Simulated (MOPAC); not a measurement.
**C3H10GeSi (SMILES [SiH3][GeH]1[CH2]C[CH2]1): a chain of runs**

We compute a structure relaxation (PM7), then the harmonic vibrations, then the charge distribution of C3H10GeSi. 

Program for the calculation: MOPAC 23.2.5.

3 further runs of the same task are left out: 1 that didn't finish, 2 set aside as unsound or not needed.

## 1. Starting point

The species is C3H10GeSi (15 atoms), meant as a singlet with charge 0. As SMILES, `[SiH3][GeH]1[CH2]C[CH2]1`. All atoms were displaced at random from a relaxed shape. The run starts from this shape.

Bond lengths: Si1–Ge2 2.405 Å, Ge2–C3 2.024 Å, C3–C4 1.572 Å, Ge2–C5 2.002 Å, C4–C5 1.504 Å, Si1–H6 1.409 Å, Si1–H7 1.483 Å, Si1–H8 1.410 Å, Ge2–H9 1.541 Å, C3–H10 1.133 Å, C3–H11 1.056 Å, C4–H12 1.077 Å, C4–H13 1.078 Å, C5–H14 1.046 Å, C5–H15 1.191 Å. Some angles: Si1–Ge2–C3 119.3°, Si1–Ge2–C5 123.1°, C3–Ge2–C5 71.1°, Ge2–C3–C4 88.6°, C3–C4–C5 99.1°, Ge2–C5–C4 91.3°, Si1–Ge2–H9 113.5°, C3–Ge2–H9 112.3°, C5–Ge2–H9 110.9°, Ge2–Si1–H6 110.7°.

## 2. A structure relaxation at PM7 (COSMO methanol) (run 1)

job.mop reads:

```
EF GNORM=0.1 CYCLES=300 EPS=32.6 PRECISE PM7 AUX(PRECISION=9) THREADS=1
C3H10GeSi

Si    0.000000  0    0.000000  0    0.000000  0   0   0   0
Ge    2.404630  1    0.000000  0    0.000000  0   1   0   0
C     2.024498  1  119.266620  1    0.000000  0   2   1   0
C     1.571759  1   88.569580  1   97.751940  1   3   2   1
C     1.503629  1   99.112040  1   26.298100  1   4   3   2
H     1.408714  1  110.730190  1  -73.499850  1   1   2   5
H     1.483001  1  102.976440  1 -113.774670  1   1   6   2
H     1.410474  1  113.388170  1 -119.969390  1   1   6   7
H     1.540692  1  110.939510  1  128.651470  1   2   5   4
H     1.132631  1  109.182280  1  146.970510  1   3   4   5
H     1.056293  1  110.792090  1 -125.231040  1   3  10   4
H     1.076572  1  117.353940  1   92.391590  1   4   5   2
H     1.078319  1  110.071040  1  120.187980  1   4  12   3
H     1.045826  1  117.988170  1 -145.569770  1   5   4  12
H     1.191413  1  107.237490  1 -122.494340  1   5  14   4
```

On the command line:

```bash
$ mopac job.mop
```

job.out:

```text
MOPAC v23.2.5
PM7 CALCULATION RESULTS
[...]
 *  GNORM      - EXIT WHEN GRADIENT NORM DROPS BELOW 0.100
[...]
           Empirical Formula: C3 H10 Si Ge  =    15 atoms
      MOLECULAR POINT GROUP   :   C1
[...]
 CYCLE:     1 TIME:   0.016 TIME LEFT:  2.00D  GRAD.:    96.683 HEAT:  21.07331
[...]
 CYCLE:    28 TIME:   0.008 TIME LEFT:  2.00D  GRAD.:     0.086 HEAT:  6.746016
[...]
     SCF FIELD WAS ACHIEVED
[...]
          FINAL HEAT OF FORMATION =          6.74602 KCAL/MOL =      28.22533 KJ/MOL
          VAN DER WAALS AREA      =        157.34 SQUARE ANGSTROMS
          DIELECTRIC ENERGY       =         -0.05142 EV
          COSMO AREA              =        157.34 SQUARE ANGSTROMS
          COSMO VOLUME            =        156.53 CUBIC ANGSTROMS
          GRADIENT NORM           =          0.08582          =       0.02216 PER ATOM
          IONIZATION POTENTIAL    =          9.907807 EV
          HOMO LUMO ENERGIES (EV) =         -9.908 -0.566
          NO. OF FILLED LEVELS    =         15
          MOLECULAR WEIGHT        =        146.7875         POINT GROUP:  Cs
[...]
                             CARTESIAN COORDINATES
   1   Si        0.000000000     0.000000000     0.000000000
   2   Ge        2.343888598     0.000000000     0.000000000
   3    C        3.234772812     1.755990048     0.000000000
   4    C        3.779524430     1.482587892     1.407815650
   5    C        3.235984438     0.090117202     1.753002994
   6    H       -0.474266864    -1.315808604     0.402498527
   7    H       -0.533379825     0.997640912     0.913217779
   8    H       -0.473560870     0.281991586    -1.346782716
   9    H        2.933972200    -1.002536380    -0.952905312
  10    H        2.576685077     2.621392728    -0.070553403
  11    H        3.999311981     1.852606821    -0.771556206
  12    H        3.443730049     2.245187808     2.132643404
  13    H        4.883573623     1.511687922     1.434844817
[...]
              NET ATOMIC CHARGES AND DIPOLE CONTRIBUTIONS
  ATOM NO.   TYPE          CHARGE      No. of ELECS.   s-Pop       p-Pop       d-Pop
    1         Si          -0.014850        4.0148     0.90436     3.00636     0.10413
    2         Ge          -0.179460        4.1795     1.02546     3.15400
    3          C          -0.401546        4.4015     1.05648     3.34506
    4          C          -0.234493        4.2345     1.04683     3.18766
    5          C          -0.401227        4.4012     1.05652     3.34471
    6          H           0.048808        0.9512     0.95119
    7          H           0.043366        0.9566     0.95663
    8          H           0.047472        0.9525     0.95253
    9          H           0.124065        0.8759     0.87593
   10          H           0.166318        0.8337     0.83368
   11          H           0.166952        0.8330     0.83305
   12          H           0.149537        0.8505     0.85046
[...]
 DIPOLE           X         Y         Z       TOTAL
 POINT-CHG.    -0.765    -0.064    -0.044     0.769
 HYBRID         0.854     0.098     0.083     0.863
 SUM            0.089     0.034     0.039     0.102
[...]
 * JOB ENDED NORMALLY *
[...]
```

Wall time 0.38 s (1 thread of Arm Neoverse N1, shared host).

Steps, from the record of the run:

```tsv
step	energy from the first frame kept (eV)
0	0.0000
2	-0.4018
4	-0.5207
6	-0.5642
8	-0.5838
10	-0.5943
12	-0.6065
14	-0.6136
16	-0.6171
18	-0.6197
20	-0.6209
22	-0.6211
24	-0.6212
26	-0.6213
27	-0.6213
```

After the run. Bond lengths: Si1–Ge2 2.344 Å, Ge2–C3 1.969 Å, C3–C4 1.534 Å, Ge2–C5 1.969 Å, C4–C5 1.534 Å, Si1–H6 1.455 Å, Si1–H7 1.454 Å, Si1–H8 1.455 Å, Ge2–H9 1.504 Å, C3–H10 1.089 Å, C3–H11 1.090 Å, C4–H12 1.104 Å, C4–H13 1.105 Å, C5–H14 1.091 Å, C5–H15 1.089 Å. Some angles: Si1–Ge2–C3 116.9°, Si1–Ge2–C5 116.9°, C3–Ge2–C5 75.8°, Ge2–C3–C4 90.1°, C3–C4–C5 104.0°, Ge2–C5–C4 90.1°, Si1–Ge2–H9 113.1°, C3–Ge2–H9 114.6°, C5–Ge2–H9 114.6°, Ge2–Si1–H6 109.0°.

## 3. The harmonic vibrations at PM7 (COSMO methanol) (run 2)

run.mop reads:

```
PM7 THERMO(298,598,100) EPS=32.6 PRECISE FORCE THREADS=1 AUX(PRECISION=6)
frequencies of C3H10GeSi

Si 0.000000 1 0.000000 1 0.000000 1
Ge 2.343889 1 0.000000 1 0.000000 1
C 3.234773 1 1.755990 1 0.000000 1
C 3.779524 1 1.482588 1 1.407816 1
C 3.235984 1 0.090117 1 1.753003 1
H -0.474267 1 -1.315809 1 0.402499 1
H -0.533380 1 0.997641 1 0.913218 1
H -0.473561 1 0.281992 1 -1.346783 1
H 2.933972 1 -1.002536 1 -0.952905 1
H 2.576685 1 2.621393 1 -0.070553 1
H 3.999312 1 1.852607 1 -0.771556 1
H 3.443730 1 2.245188 1 2.132643 1
H 4.883574 1 1.511688 1 1.434845 1
H 4.001842 1 -0.674613 1 1.887389 1
H 2.578909 1 0.063165 1 2.621493 1
```

On the command line:

```bash
$ mopac run.mop
```

run.out:

```text
MOPAC v23.2.5
PM7 CALCULATION RESULTS
[...]
           Empirical Formula: C3 H10 Si Ge  =    15 atoms
      MOLECULAR POINT GROUP   :   Cs
[...]
 DIPOLE           X         Y         Z       TOTAL
 POINT-CHG.    -0.765    -0.064    -0.044     0.769
 HYBRID         0.854     0.098     0.083     0.863
 SUM            0.089     0.034     0.039     0.103
          GRADIENT NORM =   0.26685
[...]
          ZERO POINT ENERGY      68.421 KCAL/MOL
[...]
 FREQUENCY            59.03         C  3 -- C  4         +18.0% (942.7%)      0.0%
[...]
 FREQUENCY           134.82         C  4 -- C  5         +11.7% (292.0%)      0.0%
[...]
 FREQUENCY          2680.36         C  4 -- H 13         +19.5% ( 45.6%)     98.6%
[...]
 FREQUENCY          2744.35         C  4 -- H 12         +30.0% ( 54.0%)     97.2%
[...]
 FREQUENCY          2745.60         C  3 -- H 10         +27.3% ( 51.5%)     97.2%
[...]
 FREQUENCY          2753.63         C  4 -- H 12         +24.0% ( 48.2%)     96.5%
[...]
   TEMP. (K)   PARTITION FUNCTION   H.O.F.    ENTHALPY  HEAT CAPACITY ENTROPY
                                   KCAL/MOL   CAL/MOLE    CAL/K/MOL  CAL/K/MOL
 298.00  VIB.     0.5905D+02                  3176.0508    23.5975    18.7624
         ROT.     0.2441D+06                   888.2803     2.9808    27.6327
         INT.     0.1441D+08                  4064.3311    26.5783    46.3951
         TRA.     0.1719D+28                  1480.4672     4.9680    40.8599
         TOT.                        6.746    5544.7983    31.5463    87.2550
 298.00  VIB.     0.5905D+02                  3176.0508    23.5975    18.7624
         ROT.     0.2441D+06                   888.2803     2.9808    27.6327
[...]
           FORCE CONSTANT IN CARTESIAN COORDINATES (Millidynes/A)
    ATOM   CHEMICAL       X               Y               Z
   NUMBER   SYMBOL  FORCE CONSTANT  FORCE CONSTANT  FORCE CONSTANT
      1      Si        3.676933        4.473924        4.472413
      2      Ge        3.391994        2.844838        2.749370
      3       C        5.306280        5.282273        6.277086
      4       C        6.644021        6.618319        6.598879
      5       C        5.304056        6.192047        5.369535
      6       H        0.540130        2.608634        0.502854
      7       H        0.597357        1.517080        1.411446
      8       H        0.545014        0.443718        2.662887
      9       H        0.585653        1.199453        1.114839
     10       H        1.852107        2.770585        0.733932
[...]
 * JOB ENDED NORMALLY *
[...]
```

Wall time 2.4 s (1 thread of Arm Neoverse N1, shared host).

## 4. The charge distribution at PM7 (COSMO methanol) (run 3)

job.mop reads:

```
PI ESP 1SCF EPS=32.6 DISP CHARGE=0 PM7 AUX(PRECISION=6) T=10M THREADS=1
C3H10GeSi

Si     0.000000 1     0.000000 1     0.000000 1
Ge     2.343889 1     0.000000 1     0.000000 1
C      3.234773 1     1.755990 1     0.000000 1
C      3.779524 1     1.482588 1     1.407816 1
C      3.235984 1     0.090117 1     1.753003 1
H     -0.474267 1    -1.315809 1     0.402499 1
H     -0.533380 1     0.997641 1     0.913218 1
H     -0.473561 1     0.281992 1    -1.346783 1
H      2.933972 1    -1.002536 1    -0.952905 1
H      2.576685 1     2.621393 1    -0.070553 1
H      3.999312 1     1.852607 1    -0.771556 1
H      3.443730 1     2.245188 1     2.132643 1
H      4.883574 1     1.511688 1     1.434845 1
H      4.001842 1    -0.674613 1     1.887389 1
H      2.578909 1     0.063165 1     2.621493 1
```

On the command line:

```bash
$ mopac job.mop
```

job.out:

```text
MOPAC v23.2.5
PM7 CALCULATION RESULTS

 *  PM7        - The PM7 Hamiltonian to be used
 *  ESP        - ELECTROSTATIC POTENTIAL CALCULATION
 *
 *
 *
 *                 CHARGE ON SYSTEM = 0
 *
 *
 *
 *  EPS=32.6   - USE COSMO IMPLICIT SOLVATION MODEL
 *  1SCF       - DO 1 SCF AND THEN STOP
 *  THREADS=1  - MULTI-THREADING NOT USED
 *  AUX        - OUTPUT AUXILIARY INFORMATION
 *  DISP       - PRINT DISPERSION AND HYDROGEN BOND ENERGIES
 *  PI         - BONDS MATRIX, SPLIT INTO SIGMA-PI-DELL COMPONENTS, TO BE PRINTED
PI ESP 1SCF EPS=32.6 DISP CHARGE=0 PM7 AUX(PRECISION=6) T=10M THREADS=1
 C3H10GeSi

   ATOM   CHEMICAL          X               Y               Z
  NUMBER   SYMBOL      (ANGSTROMS)     (ANGSTROMS)     (ANGSTROMS)

     1      Si          0.00000000  *   0.00000000  *   0.00000000  *
     2      Ge          2.34388900  *   0.00000000  *   0.00000000  *
     3       C          3.23477300  *   1.75599000  *   0.00000000  *
     4       C          3.77952400  *   1.48258800  *   1.40781600  *
     5       C          3.23598400  *   0.09011700  *   1.75300300  *
     6       H         -0.47426700  *  -1.31580900  *   0.40249900  *
     7       H         -0.53338000  *   0.99764100  *   0.91321800  *
     8       H         -0.47356100  *   0.28199200  *  -1.34678300  *
     9       H          2.93397200  *  -1.00253600  *  -0.95290500  *
    10       H          2.57668500  *   2.62139300  *  -0.07055300  *
    11       H          3.99931200  *   1.85260700  *  -0.77155600  *
    12       H          3.44373000  *   2.24518800  *   2.13264300  *
    13       H          4.88357400  *   1.51168800  *   1.43484500  *
    14       H          4.00184200  *  -0.67461300  *   1.88738900  *
    15       H          2.57890900  *   0.06316500  *   2.62149300  *

          CARTESIAN COORDINATES

    NO.       ATOM           X           Y           Z

     1        Si          0.0000      0.0000      0.0000
     2        Ge          2.3439      0.0000      0.0000
     3         C          3.2348      1.7560      0.0000
     4         C          3.7795      1.4826      1.4078
     5         C          3.2360      0.0901      1.7530
     6         H         -0.4743     -1.3158      0.4025
     7         H         -0.5334      0.9976      0.9132
     8         H         -0.4736      0.2820     -1.3468
     9         H          2.9340     -1.0025     -0.9529
    10         H          2.5767      2.6214     -0.0706
    11         H          3.9993      1.8526     -0.7716
    12         H          3.4437      2.2452      2.1326
    13         H          4.8836      1.5117      1.4348
    14         H          4.0018     -0.6746      1.8874
    15         H          2.5789      0.0632      2.6215

           Empirical Formula: C3 H10 Si Ge  =    15 atoms

      MOLECULAR POINT GROUP   :   Cs

           The ESP method does not work with 'd' orbitals

           The ESP method does not work with 'd' orbitals

 *                                                                            *
 *     Error and normal termination messages reported in this calculation     *
 *                                                                            *
 *  The ESP method does not work with 'd' orbitals                            *
 * JOB ENDED NORMALLY                                                         *
 *                                                                            *

 TOTAL JOB TIME:             0.01 SECONDS

 == MOPAC DONE ==
```

Run time: 0.02 s. Hardware: 1 thread of Arm Neoverse N1, shared host.

The input was rejected.

## 5. Summary of results

```
                               quantity                value
              run 1, PM7: dipole moment               0.10 D
                run 1, PM7: HOMO energy             -9.91 eV
                run 1, PM7: LUMO energy             -0.57 eV
              run 1, PM7: HOMO–LUMO gap              9.34 eV
          run 1, PM7: heat of formation         6.7 kcal/mol
 run 2, PM7: lowest harmonic wavenumber              59 cm⁻¹
run 2, PM7: highest harmonic wavenumber            2754 cm⁻¹
          run 2, PM7: zero-point energy         286.3 kJ/mol
                             run 3, PM7  no result (refused)
```

**Reading.** The optimisation (run 1, PM7) took 27 steps and changed the energy by -0.621 eV. All 39 modes (run 2, PM7) are real, so the shape is a minimum at this level. 
